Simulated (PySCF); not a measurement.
# cyclobutanecarbonyl chloride (C5H7ClO): a tour of settings, part 2 of 2

PySCF 2.14.0. Atoms count from 0. The steps go on from the part before.

## (5) Indirect couplings: wB97X-D/def2-SVP in water

Job settings and geometry (Å):

```
{"job": {"kind": "j", "xc": "wB97X-D", "basis": "def2-SVP", "solvent": "water", "scf": {"aux": "def2-qzvpp-jkfit", "damp": 0.1}}, "charge": 0, "multiplicity": 1}
O      1.737632     1.596144    -1.232052
C      1.708987     0.633264    -0.544398
Cl     3.129974    -0.436906    -0.467018
C      0.596272     0.099609     0.280747
C     -0.709862     0.911541     0.256087
C     -1.477890    -0.343918    -0.183879
C     -0.149491    -1.089456    -0.376695
H      0.960658    -0.140241     1.279068
H     -1.005025     1.340007     1.210161
H     -0.688524     1.696182    -0.496674
H     -2.093727    -0.769208     0.604944
H     -2.080884    -0.230762    -1.080847
H     -0.048771    -2.037717     0.144308
H      0.119971    -1.229011    -1.420897
```

Level: wB97X-D/def2-SVP indirect spin-spin coupling, non-relativistic, IEF-PCM water.

What it wrote:

```text
damping 0.10 in the first 6 cycles
final grid: 116600 points
cycle   1  E = -729.5734449619  dE =  1.278e+00  |g| = 8.375e-01  |ddm| = 4.082e+00
cycle   2  E = -729.5165936983  dE =  5.685e-02  |g| = 1.069e+00  |ddm| = 1.710e+00
cycle   3  E = -729.4759077437  dE =  4.069e-02  |g| = 1.167e+00  |ddm| = 1.822e+00
cycle   4  E = -729.3127609061  dE =  1.631e-01  |g| = 1.486e+00  |ddm| = 2.175e+00
cycle   5  E = -729.2465367668  dE =  6.622e-02  |g| = 1.615e+00  |ddm| = 2.490e+00
cycle   6  E = -728.3733394772  dE =  8.732e-01  |g| = 2.576e+00  |ddm| = 3.483e+00
cycle   7  E = -727.9744028888  dE =  3.989e-01  |g| = 2.945e+00  |ddm| = 4.331e+00
cycle   8  E = -729.7143606512  dE = -1.740e+00  |g| = 2.209e-01  |ddm| = 2.111e+00
cycle   9  E = -729.7241991566  dE = -9.839e-03  |g| = 6.118e-02  |ddm| = 3.508e-01
cycle  10  E = -729.7250324080  dE = -8.333e-04  |g| = 1.760e-02  |ddm| = 9.011e-02
cycle  11  E = -729.7251267691  dE = -9.436e-05  |g| = 4.168e-03  |ddm| = 3.842e-02
cycle  12  E = -729.7251361731  dE = -9.404e-06  |g| = 1.666e-03  |ddm| = 1.378e-02
cycle  13  E = -729.7251374503  dE = -1.277e-06  |g| = 7.205e-04  |ddm| = 4.098e-03
cycle  14  E = -729.7251376382  dE = -1.879e-07  |g| = 2.263e-04  |ddm| = 1.479e-03
cycle  15  E = -729.7251376571  dE = -1.889e-08  |g| = 3.082e-05  |ddm| = 5.537e-04
cycle  16  E = -729.7251376578  dE = -7.165e-10  |g| = 9.740e-06  |ddm| = 1.181e-04
converged SCF energy = -729.7251376578

Indirect spin-spin couplings (Hz)
  i      j    bonds     total        FC       PSO       DSO        SD
  0 O    1 C    1     -0.911   -13.534    12.728    -0.105         -
  0 O    3 C    2     -2.245    -3.542     1.274     0.023         -
  0 O    4 C    3     -3.069    -3.238     0.179    -0.009         -
  0 O    5 C    4      0.233     0.207     0.003     0.023         -
  0 O    6 C    3     -2.782    -2.747    -0.060     0.025         -
  0 O    7 H    3     -3.418    -3.771     0.092     0.261         -
  1 C    3 C    1    118.712   120.426    -2.090     0.375         -
  1 C    4 C    2     -4.541    -4.434    -0.169     0.062         -
  1 C    5 C    3      9.070     9.019     0.068    -0.017         -
  1 C    6 C    2     -6.769    -6.616    -0.241     0.087         -
  1 C    7 H    2     -9.887    -9.974    -0.167     0.254         -
  1 C    8 H    3      4.300     4.326     0.123    -0.149         -
  1 C    9 H    3      7.532     7.567    -0.309     0.274         -
  1 C   10 H    4     -0.403    -0.381     0.254    -0.277         -
  1 C   11 H    4      1.592     1.583     0.122    -0.113         -
  1 C   12 H    3      2.692     2.685     0.107    -0.100         -
  1 C   13 H    3      8.546     8.209    -0.131     0.467         -
  3 C    4 C    1     66.471    65.442     0.758     0.270         -
  3 C    5 C    2    -13.658   -13.627    -0.101     0.070         -
  3 C    6 C    1     60.003    58.625     1.104     0.275         -
  3 C    7 H    1    178.043   176.591     0.195     1.257         -
  3 C    8 H    2     -5.373    -5.604     0.290    -0.058         -
  3 C    9 H    2     -7.270    -7.644     0.363     0.011         -
  3 C   10 H    3      1.755     1.792     0.154    -0.192         -
  3 C   11 H    3      6.828     6.983     0.196    -0.350         -
  3 C   12 H    2     -5.855    -6.118     0.299    -0.036         -
  3 C   13 H    2     -6.611    -6.945     0.321     0.013         -
  4 C    5 C    1     70.681    69.395     1.067     0.219         -
  4 C    6 C    2    -15.499   -15.468    -0.082     0.051         -
  4 C    7 H    2     -5.111    -5.346     0.321    -0.086         -
  4 C    8 H    1    169.381   168.081     0.397     0.902         -
  4 C    9 H    1    159.369   158.001     0.391     0.977         -
  4 C   10 H    2     -6.193    -6.410     0.377    -0.160         -
  4 C   11 H    2     -5.700    -5.902     0.385    -0.184         -
  4 C   12 H    3      6.002     6.154     0.256    -0.408         -
  4 C   13 H    3      1.274     1.343     0.170    -0.240         -
  5 C    6 C    1     70.411    69.196     0.995     0.220         -
  5 C    7 H    3      1.359     1.407     0.187    -0.235         -
  5 C    8 H    2     -5.268    -5.467     0.406    -0.207         -
  5 C    9 H    2     -6.267    -6.513     0.384    -0.138         -
  5 C   10 H    1    161.927   160.565     0.505     0.857         -
  5 C   11 H    1    165.298   163.981     0.464     0.853         -
  5 C   12 H    2     -5.140    -5.335     0.398    -0.203         -
  5 C   13 H    2     -6.380    -6.630     0.384    -0.134         -
  6 C    7 H    2     -8.521    -8.835     0.351    -0.038         -
  6 C    8 H    3      5.797     5.949     0.260    -0.411         -
  6 C    9 H    3      1.476     1.553     0.158    -0.235         -
  6 C   10 H    2     -5.952    -6.163     0.364    -0.152         -
  6 C   11 H    2     -5.634    -5.823     0.369    -0.180         -
  6 C   12 H    1    171.360   170.169     0.280     0.911         -
  6 C   13 H    1    160.789   159.458     0.357     0.973         -
  7 H    8 H    3      5.765     5.484    -0.069     0.351         -
  7 H    9 H    3      4.797     5.417     1.579    -2.199         -
  7 H   10 H    4     -0.342    -0.266     0.337    -0.413         -
  7 H   11 H    4     -1.669    -1.003     1.501    -2.167         -
  7 H   12 H    3      7.836     7.434    -0.122     0.524         -
  7 H   13 H    3      5.345     5.918     1.572    -2.144         -
  8 H    9 H    2    -11.654   -11.255     1.745    -2.144         -
  8 H   10 H    3      6.956     6.814     0.064     0.078         -
  8 H   11 H    3      2.156     2.788     1.390    -2.022         -
  8 H   12 H    4      0.758     1.187     1.011    -1.439         -
  8 H   13 H    4     -1.463    -0.768     1.530    -2.225         -
  9 H   10 H    3      5.483     6.219     1.620    -2.356         -
  9 H   11 H    3      7.190     6.995    -0.030     0.225         -
  9 H   12 H    4     -1.469    -0.770     1.514    -2.213         -
 10 H   11 H    2    -11.122   -10.615     1.899    -2.406         -
 10 H   12 H    3      6.692     6.536     0.049     0.107         -
 10 H   13 H    3      5.216     5.939     1.611    -2.334         -
 11 H   12 H    3      2.216     2.838     1.382    -2.004         -
 11 H   13 H    3      7.142     6.921    -0.027     0.248         -
 12 H   13 H    2    -11.462   -11.135     1.746    -2.073         -
```

Run time: 44 s. Hardware: 1 thread of Arm Neoverse N1, shared host; peak memory 0.91 GiB.

This basis has no tight s functions, so the Fermi-contact terms are rough.

In short: J(C3,H7) 178.0 Hz, J(C4,H8) 170.4 Hz, J(C5,H11) 165.3 Hz (means over like pairs).

## (6) Shielding tensors: PBE0/IGLO-II

Same as in step 5 but for these lines:

```diff
@@ -1,4 +1,4 @@
-{"job": {"kind": "j", "xc": "wB97X-D", "basis": "def2-SVP", "solvent": "water", "scf": {"aux": "def2-qzvpp-jkfit", "damp": 0.1}}, "charge": 0, "multiplicity": 1}
+{"job": {"kind": "nmr", "xc": "PBE0", "basis": "IGLO-II", "pop": true, "scf": {"conv": 0.001, "max_cycle": 51}}, "charge": 0, "multiplicity": 1}
 O      1.737632     1.596144    -1.232052
-C      1.708987     0.633264    -0.544398
+C      1.734768     1.499856    -1.163287
 Cl     3.129974    -0.436906    -0.467018
```

Level: GIAO PBE0/IGLO-II NMR shielding, non-relativistic, gas phase.

What it wrote:

```text
final grid: 116600 points
cycle   1  E = -618.1785941598  dE =  2.502e+01  |g| = 4.282e+00  |ddm| = 7.452e+00
cycle   2  E = -618.6474338412  dE = -4.688e-01  |g| = 2.192e+00  |ddm| = 9.846e+00
cycle   3  E = -618.8565201691  dE = -2.091e-01  |g| = 1.181e+00  |ddm| = 1.034e+01
cycle   4  E = -619.2492548503  dE = -3.927e-01  |g| = 3.501e-01  |ddm| = 5.979e+00
cycle   5  E = -619.2735691587  dE = -2.431e-02  |g| = 2.105e-01  |ddm| = 1.899e+00
cycle   6  E = -619.2854740426  dE = -1.190e-02  |g| = 3.135e-02  |ddm| = 5.816e-01
cycle   7  E = -619.2856856406  dE = -2.116e-04  |g| = 1.432e-02  |ddm| = 1.069e-01
converged SCF energy = -619.2856856406

GIAO shielding tensors (ppm)
atom      isotropic    diamagn.    paramagn.     s11        s22        s33       span
  0 O      -36.349     606.612    -642.960   -332.502    -75.912    299.369    631.870
  1 C      196.568     507.030    -310.461     14.538    278.456    296.710    282.172
  2 Cl     115.093    1148.105   -1033.012   -563.448     95.257    813.469   1376.916
  3 C       67.621     253.441    -185.821      1.474     39.402    161.986    160.511
  4 C      124.400     249.467    -125.067     56.930    137.611    178.661    121.731
  5 C      163.792     247.122     -83.330    142.130    161.744    187.501     45.371
  6 C      137.543     244.804    -107.261    101.854    129.635    181.140     79.286
  7 H       25.660      32.559      -6.898     20.440     27.463     29.078      8.638
  8 H       27.832      31.540      -3.708     24.988     28.561     29.945      4.957
  9 H       27.023      33.397      -6.374     20.029     28.904     32.137     12.108
 10 H       29.911      30.588      -0.677     26.867     27.960     34.904      8.037
 11 H       28.980      30.240      -1.260     26.435     27.281     33.224      6.788
 12 H       28.547      30.291      -1.744     26.342     27.495     31.804      5.462
 13 H       26.867      30.604      -3.737     25.556     26.391     28.653      3.097
```

Run time: 50 s. Hardware: 1 thread of Arm Neoverse N1, shared host; peak memory 0.86 GiB.

It converged, yet the result is unsound: one atom of the first bond was moved so that the bond is 0.1 times as long; the SCF threshold of 0.001 Eh is far too loose. Its HOMO lies at -5.73 eV, against -8.31 eV in step 3 (PBE0/IGLO-II).

## (7) Comparing the runs: spin-spin couplings

Couplings (Hz), each a mean over the pairs like the one named, with basis size and wall time:

```tsv
run	C3–H7	C4–H8	C5–H11	C5–H10	C4–H9	C1–C3	C4–C5	functions	time
PBE0/pcSseg-0	155.2	149.3	146.8	142.4	143.0	106.7	65.3	81	14 s
wB97X-D/def2-SVP in water	178.0	170.4	165.3	161.9	160.1	118.7	70.5	137	44 s
```

## (8) What came out

The summary covers parts 1 to 2.

| quantity | value |
| --- | --- |
| largest coupling of the table (PBE0/pcSseg-0) | 1J(C,H) C3–H7, 155.2 Hz |
| 13C shifts against TMS (PBE0/IGLO-II, means over atoms taken as alike) | 185.7, 48.4, 25.6, 16.2 ppm |
| 1H shifts against TMS (PBE0/IGLO-II, means over atoms taken as alike) | 3.63, 2.56, 2.32, 2.02, 1.89 ppm |
| 17O shifts against H2O (PBE0/IGLO-II) | 564.1 ppm |
| shieldings of Cl (PBE0/IGLO-II) | Cl2 510.0 ppm |
| lowest singlet (X3LYP/pcSseg-0) | 5.12 eV (242 nm), f = 0.001 |
| potential on the surface of density 0.002 e/bohr³, 1st and 99th percentile | -1.52 V and 1.15 V |
| range of J(C3,H7), mean over like pairs | 155.2 to 178.0 Hz |
| property runs in this session | 5, of which 0 failed and 1 gave unsound results |

**Reading.** Single values in the summary come from the first sound run of each kind (PBE0/pcSseg-0; PBE0/IGLO-II; X3LYP/pcSseg-0), which need not be the best level. In the run at PBE0/pcSseg-0, the largest coupling of the table is C3–H7, 155.2 Hz, of which the Fermi-contact term gives 152.7 Hz. Couplings across rotatable bonds belong to this one conformer; where others are populated, the observed values are averages. The lowest singlet, at 5.12 eV, is HOMO→LUMO 0.98 and is weak. By nearest atom (X3LYP/pcSseg-0), the HOMO sits on O0 54 %; Cl2 26 % and the LUMO on C1 47 %; O0 33 %. The coupling C3–H7, as a mean over pairs of its kind, runs from 155.2 Hz (PBE0/pcSseg-0) to 178.0 Hz (wB97X-D/def2-SVP in water). Couplings from bases without tight functions are rough.
